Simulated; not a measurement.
# A bilayer of two PtS₂ sheets of the 1T type: a line through a two-coordinate scan

One line of a two-coordinate grid on a bilayer of two PtS₂ sheets of the 1T type (6 atoms in the cell): distance between the facing planes of atoms is varied, at slide of the upper layer along the long diagonal of the hexagonal surface cell, from S6 above S2 = 5.45 Å.

Program: an electronic-structure code. Level of theory: DFT PBE+D3(BJ), scalar-relativistic, plane waves, PAW. These are calculated values, not measurements.

25 further runs of the same task are left out: 25 set aside as unsound or not needed.

### 1 Starting point

It takes space group C2/m (No. 12, monoclinic). The conventional cell has a = 6.134 Å, b = 3.541 Å, c = 22.468 Å, α = 90.00°, β = 90.00°, γ = 90.00°. Pt (site symmetry m) has 6 S at 2.39 Å as nearest neighbours. S (site symmetry m) is surrounded by 3 Pt at 2.39 Å.

As a file:

```
CELL_PARAMETERS angstrom
3.54123 0.00000 0.00000
-1.77062 3.06680 0.00000
0.00000 0.00000 22.46779
ATOMIC_POSITIONS crystal
Pt 0.00000 0.00000 0.25556
S 0.33333 0.66667 0.31084
S 0.66667 0.33333 0.20029
Pt 0.55556 0.44444 0.49697
S 0.88889 0.11111 0.55225
S 0.22222 0.77778 0.44169
```

This is the geometry of the first run shown, built on a cell relaxed beforehand with the same method.

### 2 What is varied

Atoms count from 1 in the order of the input.

The upper layer of a bilayer is slid along a line and lifted, both layers rigid.

The axes are (1) slide of the upper layer along the long diagonal of the hexagonal surface cell, from S6 above S2: 9 values from 0.00 to 5.45 Å, periodic; (2) distance between the facing planes of atoms: 6 values from 2.94 to 4.74 Å.

Nothing else is relaxed. Energies count from the two layers apart. Points are written as (first, second).

### 3 Point (5.45 Å, 2.94 Å)

A dipole layer in the vacuum cancels the field that periodic copies would set up if the slab's two faces differ.

Input file input.yaml:

```yaml
crystal:
  lattice:
    - [3.5412330581, 0.0, 0.0]
    - [-1.770616529, 3.066797789, 0.0]
    - [0.0, 0.0, 22.4677902592]
  atoms:
    - { symbol: Pt, position: [0.0, 0.0, 0.25556352] }
    - { symbol: S, position: [0.3333333333, 0.6666666667, 0.3108403207] }
    - { symbol: S, position: [0.6666666667, 0.3333333333, 0.2002867193] }
    - { symbol: Pt, position: [0.5555555556, -0.5555555556, 0.4969711113] }
    - { symbol: S, position: [0.8888888889, 0.1111111111, 0.5522479121] }
    - { symbol: S, position: [1.2222222222, -0.2222222222, 0.4416943106] }
basis:
  ecutwfc: 420
kpoints:
  mp_grid: { grid: [9, 9, 1] }
hamiltonian:
  xc: pbe
  dispersion: d3bj
scf:
  occupations: { method: gaussian, width: 0.05 }
output:
  forces: true
  eigenvalues: true
efield:
  axis: 3
  dipole_correction: true
  ramp_width: 0.04
```

Command:

```
dft run input.yaml --threads 1 --pin off --max-ram 3072MiB --backend cpu --events-out ev --progress --plain --runs-dir out
```

Output:

```text
Warning: RAYON_NUM_THREADS=1 ignored (pool sized by the plan → 1); use --threads N
Engine: dft, aarch64-unknown-linux-gnu
Pseudopotentials: kind: paw
Pseudopotential: Pt, paw, valence charge 18, recommended cutoff 420 eV (normal), Pt.paw
Pseudopotential: S, paw, valence charge 6, recommended cutoff 420 eV (normal), S.paw
Functional definition: PBE
  parameter kappa = 0.804
  parameter beta = 0.06672455060314922
  exchange = pbe_x(kappa = kappa, mu = beta*pi^2/3)
  correlation = pbe_c(beta = beta)
Crystal: 6 atoms, lattice volume = 244.006 Å³
Basis set: ecut = 420 eV, 4713 PW (Γ), exchange–correlation on 48×48×320 points (8 copies of the dense FFT grid, shifted against one another)
Bands: 36, of which v1, the nominal top of the filled ones, is band 30 counted from 1 (29 counted from 0)
Symmetry: 2 space group operations
k-points: 25 of 81 (time reversal used)
Non-local potential: Pt, projectors of the file, l = 0: 3, l = 1: 2, l = 2: 2, l = 3: 1
Non-local potential: S, projectors of the file, l = 0: 2, l = 1: 2, l = 2: 2
PAW form: soft (Blöchl's): semilocal exchange-correlation on the pseudo side does not see the compensation charge
PAW one-centre angular grid: Pt, 590 points (default); XC on 64 Gauss nodes
PAW one-centre angular grid: S, 110 points (default); XC on 64 Gauss nodes
Initial density: superposition of atomic densities (neutral atoms: chi_scale 0, normalization atom), corrected by the library's trained network
Initial wavefunctions: pseudopotential atomic-orbital guess
Functional: x = pbe(κ = 0.804, μ = 0.2195149727645171), c = pbe(β = 0.06672455060314922)
SCF iter   1: F=—  HF=-28658.288876 eV  |F-HF|=—  |Δ(HF+E_count)|=         —  Δρ=2.18e-3  dr2=3.06e-2  ethr=1.77e-3  p=-0.000 e·Å  D=-9.17e-7 V/Å  ΔV_dip=0.00 eV  dr2_dipole=3.61e-9  V_vac-E_F(+/−)=5.35/5.35 eV  ⟨swp⟩=9.9  Hψ=4605  notcnv=0
efield: sawtooth ramp at fractional position 0.8563 (placed from the atoms, in the widest stretch of the axis that holds none; the zero of the levels goes with the place), width 0.0400; the density the first Hamiltonian is built on has a dipole p = -0.000 e·Å; the dipole correction subtracts the counter field D = -9.17e-7 V/Å, which shifts the + side's vacuum level by +0.00 eV against the − side's; the planar-averaged density in the ramp window peaks in size at 1.9e-5 e/Å³
preconditioner: auto → Resta (q_TF=auto, 2.159 Å⁻¹)  ε∞=4.5  [insulator: Δε(μ)=0.928 eV  Ē_g=8.464 eV  σ=0.050 eV  W_gap=1.00  n_scr=44 (ndim 8)  ℏωp=15.8 eV  f_vac=0.512  D(μ)=0.00/eV (n_scr^D=0)  ε∞_Penn≈4.5  vacuum switching on, ρ_ref=5.2e-3 e/Å³]
SCF iter   2: F=—  HF=-28658.289093 eV  |F-HF|=—  |Δ(HF+E_count)|=   2.18e-4  Δρ=1.47e-3  dr2=1.30e-2  ethr=5.11e-5  p=-0.000 e·Å  D=-3.00e-6 V/Å  ΔV_dip=0.00 eV  dr2_dipole=2.67e-8  V_vac-E_F(+/−)=5.34/5.34 eV  ⟨swp⟩=2.6  Hψ=1719  notcnv=0  defer=42
SCF iter   3: F=—  HF=-28658.288430 eV  |F-HF|=—  |Δ(HF+E_count)|=   6.63e-4  Δρ=7.90e-4  dr2=3.15e-3  ethr=2.17e-5  p=-0.000 e·Å  D=-2.01e-5 V/Å  ΔV_dip=0.00 eV  dr2_dipole=2.87e-8  V_vac-E_F(+/−)=5.28/5.28 eV  ⟨swp⟩=2.0  Hψ=979  notcnv=0  defer=42
SCF iter   4: F=—  HF=-28658.288546 eV  |F-HF|=—  |Δ(HF+E_count)|=   1.15e-4  Δρ=3.90e-4  dr2=8.08e-4  ethr=5.24e-6  p=0.000 e·Å  D=2.55e-5 V/Å  ΔV_dip=-0.00 eV  dr2_dipole=6.04e-8  V_vac-E_F(+/−)=5.25/5.25 eV  ⟨swp⟩=2.4  Hψ=1341  notcnv=0  defer=42
SCF iter   5: F=—  HF=-28658.288525 eV  |F-HF|=—  |Δ(HF+E_count)|=   2.11e-5  Δρ=1.18e-4  dr2=6.30e-5  ethr=1.35e-6  p=0.000 e·Å  D=2.83e-6 V/Å  ΔV_dip=-0.00 eV  dr2_dipole=6.80e-9  V_vac-E_F(+/−)=5.23/5.23 eV  ⟨swp⟩=2.0  Hψ=1236  notcnv=0  defer=42
SCF iter   6: F=—  HF=-28658.288598 eV  |F-HF|=—  |Δ(HF+E_count)|=   7.37e-5  Δρ=4.69e-5  dr2=1.74e-5  ethr=1.05e-7  p=0.000 e·Å  D=2.87e-5 V/Å  ΔV_dip=-0.00 eV  dr2_dipole=1.87e-7  V_vac-E_F(+/−)=5.22/5.22 eV  ⟨swp⟩=2.0  Hψ=1398  notcnv=0  defer=42
SCF iter   7: F=—  HF=-28658.288600 eV  |F-HF|=—  |Δ(HF+E_count)|=   2.16e-6  Δρ=2.23e-5  dr2=3.03e-6  ethr=2.89e-8  p=-0.000 e·Å  D=-3.95e-5 V/Å  ΔV_dip=0.00 eV  dr2_dipole=3.22e-7  V_vac-E_F(+/−)=5.21/5.21 eV  ⟨swp⟩=2.0  Hψ=1280  notcnv=0  defer=42
SCF iter   8: F=—  HF=-28658.288601 eV  |F-HF|=—  |Δ(HF+E_count)|=   8.19e-7  Δρ=1.74e-5  dr2=4.06e-6  ethr=5.05e-9  p=0.000 e·Å  D=9.45e-5 V/Å  ΔV_dip=-0.00 eV  dr2_dipole=1.81e-6  V_vac-E_F(+/−)=5.21/5.21 eV  ⟨swp⟩=2.0  Hψ=1304  notcnv=0  defer=42
SCF iter   9: F=-28658.288601 eV  HF=-28658.288601 eV  |F-HF|=2.45e-8  |Δ(HF+E_count)|=   2.62e-7  Δρ=3.09e-6  dr2=2.34e-8  ethr=1.67e-10  p=0.000 e·Å  D=1.38e-6 V/Å  ΔV_dip=-0.00 eV  dr2_dipole=9.10e-15  V_vac-E_F(+/−)=5.21/5.21 eV  ⟨swp⟩=11.5  Hψ=4605  notcnv=0
SCF 1 converged in 9 iterations: F = -28658.288601 eV  dr2 = 2.34e-8
SCF converged after 9 iterations
Free energy (F): -28658.288601 eV
Harris-Foulkes:  -28658.288601 eV  (|F-HF|=2.45e-8)
Internal energy: -28658.288601 eV  (E = F + TS)
E sigma→0 (E₀):  -28658.288601 eV
Fermi energy:    2.202988 eV
Dipole field:    D = 0.000002 V/Å  (p = 0.000002 e·Å, saw-weighted, corrected)
Work function:   Φ+ = 5.2120 eV   Φ− = 5.2121 eV
Levels:          The Fermi level and band energies are counted from a zero that moves with the ramp; work functions are not
--- Per-component energies (eV) ---
  E_band       = -1171.728883
  E_kinetic    = 1700.532698
  E_local      = -41502.183636  (includes V_loc(G=0)·N_el)
  E_nonlocal   = 510.705207
  E_hartree    = 19834.883758
  E_xc         = -911.791778
  E_vxc        = -955.165436  (∫ρ·V_xc dr)
  E_paw        = -21307.808523  (= ΣΔE_a)
  E_vpaw       = -595.392681  (= ΣTr[D̂ρ^β])
  E_aug_tail   = 0.000387  (compensation charges beyond the density's cutoff)
  E_efield     = 0.000000  (sawtooth field / dipole correction)
  E_vefield    = 0.000000  (∫n·V_field dr)
  E_ewald      = 13019.359084
  E_disp       = -1.985798  (pairwise vdW)
  E_smearing   = -0.000000  (= −TS)
  E_closure    = -0.000000  (closes the sum)
  Σ components = -28658.288601   (vs F -28658.288601, Δ=0.00e0)
--- Forces (eV/Å), atoms counted from 1 ---
  atom   1  Pt    -0.05777503     0.03335643     0.00483536
  atom   2  S      0.15466975    -0.08929862    -0.34069128
  atom   3  S      0.05751348    -0.03320543    -0.00987372
  atom   4  Pt     0.05777502    -0.03335642    -0.00482773
  atom   5  S     -0.05751353     0.03320545     0.00987225
  atom   6  S     -0.15466999     0.08929876     0.34069505
  max |Σ_I F_I| component: 9.92e-6 eV/Å
--- Band table (eV; the first three rows and the last of 25) ---
  k-point 0: bands = ["-97.4520", "-97.4520", "-51.6760", "-51.6759", "-51.6742", "-51.6742", "-51.5913", "-51.5913", "-13.1072", "-12.9642", "-10.9732", "-10.6730", "-4.5905", "-4.5074", "-4.5040", "-4.4936", "-4.4917", "-3.9623", "-1.8284", "-1.8233", "-1.8233", "-1.8224", "-0.5056", "0.2669", "0.2690", "0.7250", "0.7284", "0.8231", "0.8444", "1.3372", "4.1654", "4.2370", "4.3045", "4.3863", "6.5476", "6.7487"]
  k-point 1: bands = ["-97.4520", "-97.4520", "-51.6776", "-51.6776", "-51.6758", "-51.6758", "-51.5910", "-51.5910", "-12.9538", "-12.8080", "-10.9954", "-10.7145", "-4.6089", "-4.4640", "-4.4121", "-4.4054", "-4.3536", "-3.8136", "-2.0828", "-2.0657", "-1.9486", "-1.9420", "-0.6046", "-0.2685", "0.0657", "0.7951", "0.8651", "0.8871", "0.9349", "1.6852", "3.4623", "3.7274", "4.0327", "4.1381", "6.8975", "7.0463"]
  k-point 2: bands = ["-97.4519", "-97.4518", "-51.6839", "-51.6839", "-51.6777", "-51.6777", "-51.5901", "-51.5901", "-12.5303", "-12.3759", "-11.0527", "-10.8184", "-4.5884", "-4.3456", "-4.1890", "-4.1780", "-3.9771", "-3.4711", "-2.8736", "-2.8134", "-2.1156", "-2.1030", "-0.9959", "-0.8677", "0.2039", "0.7174", "0.8092", "0.8215", "0.8920", "1.5624", "2.6747", "3.1759", "3.7972", "3.9046", "7.4143", "7.5412"]
  k-point 24: bands = ["-97.4516", "-97.4516", "-51.6974", "-51.6974", "-51.6797", "-51.6797", "-51.5886", "-51.5886", "-11.5615", "-11.3980", "-11.0904", "-10.9456", "-5.3003", "-5.2203", "-3.9626", "-3.9291", "-3.3881", "-3.1549", "-2.7599", "-2.6923", "-1.4362", "-1.3932", "-1.3614", "-0.9496", "-0.9232", "-0.6293", "-0.6242", "-0.5417", "-0.3256", "0.4367", "3.7298", "3.8828", "3.9446", "4.1690", "6.4515", "6.6734"]
```

Wall time 24 s (1 thread of Arm Neoverse V2, shared host); peak memory 0.54 GiB.

This gives gap on the mesh 0.94 eV; ionisation potential 5.68 eV; electron affinity 4.74 eV.

That is −13.0 meV/Å² from the zero.

### 4 Point (5.45 Å, 3.21 Å)

input.yaml, as its differences from that of step 3:

```diff
@@ -9,5 +9,5 @@
     - { symbol: S, position: [0.6666666667, 0.3333333333, 0.2002867193] }
-    - { symbol: Pt, position: [0.5555555556, -0.5555555556, 0.4969711113] }
-    - { symbol: S, position: [0.8888888889, 0.1111111111, 0.5522479121] }
-    - { symbol: S, position: [1.2222222222, -0.2222222222, 0.4416943106] }
+    - { symbol: Pt, position: [0.5555555556, -0.5555555556, 0.5089883145] }
+    - { symbol: S, position: [0.8888888889, 0.1111111111, 0.5642651152] }
+    - { symbol: S, position: [1.2222222222, -0.2222222222, 0.4537115138] }
 basis:
```

Command:

```
dft run input.yaml --threads 1 --pin off --max-ram 3072MiB --backend cpu --events-out ev --progress --plain --runs-dir out
```

Output (excerpt; [...] marks lines left out):

```text
Warning: RAYON_NUM_THREADS=1 ignored (pool sized by the plan → 1); use --threads N
[...]
Pseudopotentials: kind: paw
Pseudopotential: Pt, paw, valence charge 18, recommended cutoff 420 eV (normal), Pt.paw
Pseudopotential: S, paw, valence charge 6, recommended cutoff 420 eV (normal), S.paw
Functional definition: PBE
[...]
Crystal: 6 atoms, lattice volume = 244.006 Å³
Basis set: ecut = 420 eV, 4713 PW (Γ), exchange–correlation on 48×48×320 points (8 copies of the dense FFT grid, shifted against one another)
Bands: 36, of which v1, the nominal top of the filled ones, is band 30 counted from 1 (29 counted from 0)
Symmetry: 2 space group operations
k-points: 25 of 81 (time reversal used)
[...]
SCF iter   9: F=-28658.342203 eV  HF=-28658.342203 eV  |F-HF|=1.64e-8  |Δ(HF+E_count)|=   1.79e-7  Δρ=3.66e-6  dr2=6.56e-8  ethr=1.67e-10  p=-0.000 e·Å  D=-5.03e-6 V/Å  ΔV_dip=0.00 eV  dr2_dipole=2.90e-9  V_vac-E_F(+/−)=5.30/5.30 eV  ⟨swp⟩=10.8  Hψ=4391  notcnv=0
[...]
SCF converged after 9 iterations
Free energy (F): -28658.342203 eV
[...]
E sigma→0 (E₀):  -28658.342203 eV
Fermi energy:    2.107673 eV
Dipole field:    D = 0.000061 V/Å  (p = 0.000082 e·Å, saw-weighted, corrected)
Work function:   Φ+ = 5.2982 eV   Φ− = 5.2996 eV
Levels:          The Fermi level and band energies are counted from a zero that moves with the ramp; work functions are not
[...]
--- Forces (eV/Å), atoms counted from 1 ---
  atom   1  Pt    -0.02660812     0.01536220     0.03601095
  atom   2  S      0.06935978    -0.04004489    -0.11665641
  atom   3  S      0.02663817    -0.01537955    -0.00125479
  atom   4  Pt     0.02660671    -0.01536139    -0.03597439
  atom   5  S     -0.02663660     0.01537865     0.00124107
  atom   6  S     -0.06935955     0.04004475     0.11665028
[...]
--- Band table (eV; the first three rows and the last of 25) ---
[...]
```

Run time: 24 s. Hardware: 1 thread of Arm Neoverse V2, shared host; peak memory 0.54 GiB.

This gives gap on the mesh 1.21 eV; ionisation potential 5.90 eV; electron affinity 4.69 eV.

On the map this point reads −18.0 meV/Å².

(Continued in part 2 of 2.)
